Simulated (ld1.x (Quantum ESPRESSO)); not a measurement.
# Zr: a PAW potential and its near relatives

Aim: generate and test one potential in full, then change a few of its settings and see what happens to hardness, ghosts and transferability.

The numbers are computed with ld1.x (Quantum ESPRESSO) 7.5 (LDA (PZ), fully relativistic, spin-unpolarised reference atom).

## 1. Starting point

The settings as typed:

```json
{"element": "zirconium (Zr, Z = 40)", "type": "PAW", "frozen core": "[Kr]", "valence charge": "4", "reference configuration": "4d2 5s2 5p0", "partial waves": "5s (bound): rcut 2.45, rcutus 3.30 bohr; 5s channel at 0.35 Ry: rcut 2.45, rcutus 3.30 bohr; 5p (bound, empty): rcut 3.70, rcutus 4.35 bohr; 5p channel at -0.07 Ry: rcut 3.70, rcutus 4.35 bohr; 4d (bound): rcut 2.35, rcutus 2.65 bohr; 4d channel at 1.1 Ry: rcut 2.35, rcutus 2.65 bohr", "local potential": "all-electron potential smoothed inside 3.95 bohr (lloc = -1)", "core correction": "Bessel-smoothed model core, default radius (core density twice the valence density)", "augmentation charge": "PSQ, inside the norm-conserving radii"}
```

The outer shells as boxes (Hund's rule for the drawing; the calculation is spin-unpolarised):

```
[Kr] core
4d [↑ ][↑ ][  ][  ][  ]
5s [↑↓]
5p [  ][  ][  ]
```

The nodes and maxima of the atom's own shells, from an earlier all-electron run, set the scale for the radii.

All-electron outer shells of the reference configuration (LDA (PZ), scalar-relativistic, ld1.x):

```tsv
shell	level (eV)	outermost node (bohr)	outermost maximum (bohr)
4s	-54.51	0.55	1.08
4p	-32.50	0.56	1.17
5s	-4.60	1.47	3.11
4d	-3.74	0.58	1.61
5p	-1.55	1.70	4.15
```

## 2. The first potential

File Zr.in:

```
 &input
   title='Zr', zed=40., rel=2, dft='PZ', iswitch=3,
   config='[Kr] 4d2 5s2 5p0', rel_dist='average',
   nld=5, rlderiv=4.70, eminld=-2.0, emaxld=5.0, deld=0.02
 /
 &inputp
   pseudotype=3, lpaw=.true., tm=.true., lloc=-1, rcloc=3.95,
   nlcc=.true., new_core_ps=.true.,
   which_augfun='PSQ', rmatch_augfun_nc=.true.,
   file_pseudopw='Zr.UPF', file_wfcaegen='ae.wfc', file_wfcncgen='nc.wfc', file_beta='beta', file_chi='chi', file_wfcusgen='us.wfc'
 /
6
5S  1  0   2.00   0.00  2.45  3.30  0.0
5S  1  0   0.00   0.35  2.45  3.30  0.0
5P  2  1   0.00   0.00  3.70  4.35  0.0
5P  2  1   0.00  -0.07  3.70  4.35  0.0
4D  3  2   2.00   0.00  2.35  2.65  0.0
4D  3  2   0.00   1.10  2.35  2.65  0.0
 &test
   configts(1)='4d2 5s2 5p0'
 /
```

The run is started by

```sh
ld1.x < Zr.in > Zr.out
```

The output, Zr.out (without the banner and most projector matrices):

```text
     Program LD1 v.7.5
     --------------------------- All-electron run ----------------------------

     Zr
     dirac relativistic calculation

     atomic number is 40.00
     dft =PZ   lsd =0 sic =0 latt =0  beta=0.20 tr2=1.0E-14
     Exchange-correlation= PZ
                           (   1   1   0   0   0   0   0)
     mesh =1225 r(mesh) = 100.59681 a.u. xmin = -7.00 dx = 0.01250
     1 Ry =  13.60569312 eV, c = 137.03599908

     n l j   nl                  e(Ry)          e(Ha)          e(eV)
     Spin orbit split results
     1 0 0.5 1S 1( 2.00)     -1307.6336      -653.8168    -17791.2621
     2 0 0.5 2S 1( 2.00)      -181.1946       -90.5973     -2465.2782
     2 1 0.5 2P 1( 2.00)      -165.9912       -82.9956     -2258.4247
     2 1 1.5 2P 1( 4.00)      -159.6919       -79.8459     -2172.7186
     3 0 0.5 3S 1( 2.00)       -29.6504       -14.8252      -403.4147
     3 1 0.5 3P 1( 2.00)       -23.9881       -11.9940      -326.3741
     3 1 1.5 3P 1( 4.00)       -22.9836       -11.4918      -312.7081
     4 0 0.5 4S 1( 2.00)        -4.0048        -2.0024       -54.4877
     4 1 0.5 4P 1( 2.00)        -2.4783        -1.2391       -33.7187
     4 1 1.5 4P 1( 4.00)        -2.3456        -1.1728       -31.9138
     3 2 1.5 3D 1( 4.00)       -12.9599        -6.4800      -176.3286
     3 2 2.5 3D 1( 6.00)       -12.7762        -6.3881      -173.8297
     4 2 1.5 4D 1( 0.80)        -0.2804        -0.1402        -3.8154
     4 2 2.5 4D 1( 1.20)        -0.2709        -0.1354        -3.6858
     5 0 0.5 5S 1( 2.00)        -0.3377        -0.1689        -4.5948
     5 1 0.5 5P 1( 0.00)        -0.1193        -0.0596        -1.6227
     5 1 1.5 5P 1( 0.00)        -0.1115        -0.0558        -1.5172
     Averaged results
     1 0     1S 1( 2.00)     -1307.6336      -653.8168    -17791.2621
     2 0     2S 1( 2.00)      -181.1946       -90.5973     -2465.2782
     2 1     2P 1( 6.00)      -161.7916       -80.8958     -2201.2873
     3 0     3S 1( 2.00)       -29.6504       -14.8252      -403.4147
     3 1     3P 1( 6.00)       -23.3184       -11.6592      -317.2634
     4 0     4S 1( 2.00)        -4.0048        -2.0024       -54.4877
     4 1     4P 1( 6.00)        -2.3898        -1.1949       -32.5154
     3 2     3D 1(10.00)       -12.8497        -6.4249      -174.8292
     4 2     4D 1( 2.00)        -0.2747        -0.1374        -3.7376
     5 0     5S 1( 2.00)        -0.3377        -0.1689        -4.5948
     5 1     5P 1( 0.00)        -0.1141        -0.0570        -1.5523

     final scf error:  6.3E-15 reached in  39 iterations

     Etot =   -7190.041403 Ry,   -3595.020702 Ha,  -97825.496873 eV

     Ekin =    7428.157648 Ry,    3714.078824 Ha,  101065.233433 eV
     Encl =  -17360.037618 Ry,   -8680.018809 Ha, -236195.344432 eV
     Eh   =    2962.011889 Ry,    1481.005945 Ha,   40300.224791 eV
     Exc  =    -220.173323 Ry,    -110.086661 Ha,   -2995.610665 eV

     normalization and overlap integrals

     s(1S/1S) =  1.000000  <r> =   0.0371  <r2> =    0.0019  r(max) =   0.0241
     s(2S/2S) =  1.000000  <r> =   0.1625  <r2> =    0.0312  r(max) =   0.1368
     s(2P/2P) =  1.000000  <r> =   0.1387  <r2> =    0.0236  r(max) =   0.1066
     s(2P/2P) =  1.000000  <r> =   0.1431  <r2> =    0.0250  r(max) =   0.1107
     s(3S/3S) =  1.000000  <r> =   0.4592  <r2> =    0.2420  r(max) =   0.4111
     s(3P/3P) =  1.000000  <r> =   0.4555  <r2> =    0.2422  r(max) =   0.3960
     s(3P/3P) =  1.000000  <r> =   0.4661  <r2> =    0.2533  r(max) =   0.4060
     s(4S/4S) =  1.000000  <r> =   1.2118  <r2> =    1.6679  r(max) =   1.0764
     s(4P/4P) =  1.000000  <r> =   1.3475  <r2> =    2.0880  r(max) =   1.1602
     s(4P/4P) =  1.000000  <r> =   1.3796  <r2> =    2.1893  r(max) =   1.1896
     s(3D/3D) =  1.000000  <r> =   0.4507  <r2> =    0.2460  r(max) =   0.3451
     s(3D/3D) =  1.000000  <r> =   0.4543  <r2> =    0.2498  r(max) =   0.3495
     s(4D/4D) =  1.000000  <r> =   2.2799  <r2> =    6.5047  r(max) =   1.6058
     s(4D/4D) =  1.000000  <r> =   2.3087  <r2> =    6.6770  r(max) =   1.6260
     s(5S/5S) =  1.000000  <r> =   3.6942  <r2> =   15.5917  r(max) =   3.1147
     s(5P/5P) =  1.000000  <r> =   4.9805  <r2> =   28.7733  r(max) =   4.0496
     s(5P/5P) =  1.000000  <r> =   5.1082  <r2> =   30.2670  r(max) =   4.1521

     ------------------------ End of All-electron run ------------------------

     --------------------- Generating PAW atomic setup --------------------

      Generating local potential from pseudized AE potential:
      Matching radius rcloc =   3.9500

      Local pseudo, rcloc= 3.999 Estimated cut-off energy=     1.52 Ry

      Computing core charge for nlcc:

       r > 1.99 : true rho core
      Core charge pseudized with two Bessel functions
      Integrated core pseudo-charge :   9.71

     Fully relativistic calculation: |psi|^2

     Wfc 5S LC norm =  0.99997138 SC norm =  0.00002805 missing  0.00000057
     Speed at rcutus      0.349 a.u.,  v/c =  0.002543,  (v/c)^2 =  0.00000647

     Wfc 5P LC norm =  0.99998462 SC norm =  0.00001530 missing  0.00000008
     Speed at rcutus      0.254 a.u.,  v/c =  0.001854,  (v/c)^2 =  0.00000344

     Wfc 5P LC norm =  0.99998536 SC norm =  0.00001319 missing  0.00000146
     Speed at rcutus      0.256 a.u.,  v/c =  0.001865,  (v/c)^2 =  0.00000348

     Wfc 4D LC norm =  0.99992185 SC norm =  0.00007814 missing  0.00000001
     Speed at rcutus      0.456 a.u.,  v/c =  0.003325,  (v/c)^2 =  0.00001106

     Wfc 4D LC norm =  0.99992352 SC norm =  0.00007620 missing  0.00000027
     Speed at rcutus      0.461 a.u.,  v/c =  0.003364,  (v/c)^2 =  0.00001131
      Wfc-us  5S rcutus= 3.274  Estimated cut-off energy=     4.22 Ry
      Wfc-us  5S rcutus= 3.274  Estimated cut-off energy=     5.55 Ry
      Wfc-us  5P rcutus= 4.311  Estimated cut-off energy=     4.07 Ry
      Wfc-us  5P rcutus= 4.311  Estimated cut-off energy=     4.05 Ry
      Wfc-us  5P rcutus= 4.311  Estimated cut-off energy=     4.16 Ry
      Wfc-us  5P rcutus= 4.311  Estimated cut-off energy=     4.12 Ry
      Wfc-us  4D rcutus= 2.681  Estimated cut-off energy=    16.07 Ry
      Wfc-us  4D rcutus= 2.681  Estimated cut-off energy=    16.06 Ry
      Wfc-us  4D rcutus= 2.681  Estimated cut-off energy=    29.03 Ry
      Wfc-us  4D rcutus= 2.681  Estimated cut-off energy=    28.93 Ry

     Required augmentation: PSQ   radius:    4.350000

     Q pseudized with Bessel functions
     Expected ecutrho=      84.8114 due to l1=  2   l2=  2

     Estimated PAW energy = -222.964209 Ryd

     The PAW screened D coefficients
     0.34594     0.32797     0.00000     0.00000     0.00000     0.00000
     0.00000     0.00000     0.00000     0.00000
     0.32797     0.31387     0.00000     0.00000     0.00000     0.00000
     0.00000     0.00000     0.00000     0.00000
     0.00000     0.00000     0.11582     0.00000     0.09173     0.00000
     0.00000     0.00000     0.00000     0.00000
     0.00000     0.00000     0.00000     0.11275     0.00000     0.09177
     0.00000     0.00000     0.00000     0.00000
     0.00000     0.00000     0.09173     0.00000     0.07269     0.00000
     0.00000     0.00000     0.00000     0.00000
     0.00000     0.00000     0.00000     0.09177     0.00000     0.07470
     0.00000     0.00000     0.00000     0.00000
     0.00000     0.00000     0.00000     0.00000     0.00000     0.00000
    -0.95800     0.00000    -0.93742     0.00000
     0.00000     0.00000     0.00000     0.00000     0.00000     0.00000
     0.00000    -0.94058     0.00000    -0.91417
     0.00000     0.00000     0.00000     0.00000     0.00000     0.00000
    -0.93742     0.00000    -2.25463     0.00000
     0.00000     0.00000     0.00000     0.00000     0.00000     0.00000
     0.00000    -0.91417     0.00000    -2.13225

     The PAW descreened D coefficients (US)
     0.21125     0.18696     0.00000     0.00000     0.00000     0.00000
     0.00000     0.00000     0.00000     0.00000
     0.18696     0.16716     0.00000     0.00000     0.00000     0.00000
     0.00000     0.00000     0.00000     0.00000
     0.00000     0.00000     0.06494     0.00000     0.05060     0.00000
     0.00000     0.00000     0.00000     0.00000
     0.00000     0.00000     0.00000     0.06946     0.00000     0.05578
     0.00000     0.00000     0.00000     0.00000
     0.00000     0.00000     0.05060     0.00000     0.03944     0.00000
     0.00000     0.00000     0.00000     0.00000
     0.00000     0.00000     0.00000     0.05578     0.00000     0.04480
     0.00000     0.00000     0.00000     0.00000
     0.00000     0.00000     0.00000     0.00000     0.00000     0.00000
    -0.41897     0.00000    -0.78589     0.00000
     0.00000     0.00000     0.00000     0.00000     0.00000     0.00000
     0.00000    -0.42111     0.00000    -0.75777
     0.00000     0.00000     0.00000     0.00000     0.00000     0.00000
    -0.78589     0.00000    -2.53968     0.00000
     0.00000     0.00000     0.00000     0.00000     0.00000     0.00000
     0.00000    -0.75777     0.00000    -2.38443

     ------------------- End of pseudopotential generation -------------------

     [... the all-electron block is printed once more ...]


     Computing logarithmic derivative in   4.67575
     Computing logarithmic derivative in   4.67575
     Computing the partial wave expansion
     R is outside the sphere for l=    0 j= 0.50
     R is outside the sphere for l=    0 j= 0.50
     R is outside the sphere for l=    1 j= 0.50
     R is outside the sphere for l=    1 j= 0.50
     R is outside the sphere for l=    1 j= 1.50
     R is outside the sphere for l=    1 j= 1.50
     R is outside the sphere for l=    2 j= 1.50
     R is outside the sphere for l=    2 j= 1.50
     R is outside the sphere for l=    2 j= 2.50
     R is outside the sphere for l=    2 j= 2.50

     ---------------------- Testing the pseudopotential ----------------------

     Zr
     dirac relativistic calculation

     atomic number is 40.00   valence charge is  4.00
     dft = SLA  PZ   NOGX NOGC   lsd =0 sic =0 latt =0  beta=0.20 tr2=1.0E-14
     mesh =1225 r(mesh) = 100.59681 xmin = -7.00 dx = 0.01250

     n l  j  nl             e AE (Ry)       e PS (Ry)    De AE-PS (Ry)
     3 2 1.5 4D   1( 0.80)       -0.28043       -0.28043        0.00000
     3 2 2.5 4D   1( 1.20)       -0.27090       -0.27090        0.00000
     1 0 0.5 5S   1( 2.00)       -0.33771       -0.33771        0.00000
     2 1 0.5 5P   1( 0.00)       -0.11926       -0.11926        0.00000
     2 1 1.5 5P   1( 0.00)       -0.11151       -0.11151        0.00000

     eps = 5.9E-17  iter =  3

     Etot =   -7190.041403 Ry,   -3595.020702 Ha,  -97825.496873 eV
     Etotps =  -222.964210 Ry,    -111.482105 Ha,   -3033.582616 eV

     Ekin =      16.032605 Ry,       8.016303 Ha,     218.134707 eV
     Encl =     -23.694058 Ry,     -11.847029 Ha,    -322.374079 eV
     Ehrt =       4.870566 Ry,       2.435283 Ha,      66.267426 eV
     Ecxc =    -220.173323 Ry,    -110.086662 Ha,   -2995.610669 eV
     (Ecc =     -11.685029 Ry,      -5.842514 Ha,    -158.982918 eV)

     ---------------------- End of pseudopotential test ----------------------
```

It took 2.3 s on 1 thread, shared host. (Generation and the later configuration tests together.)

(Continued in part 2 of 3.)
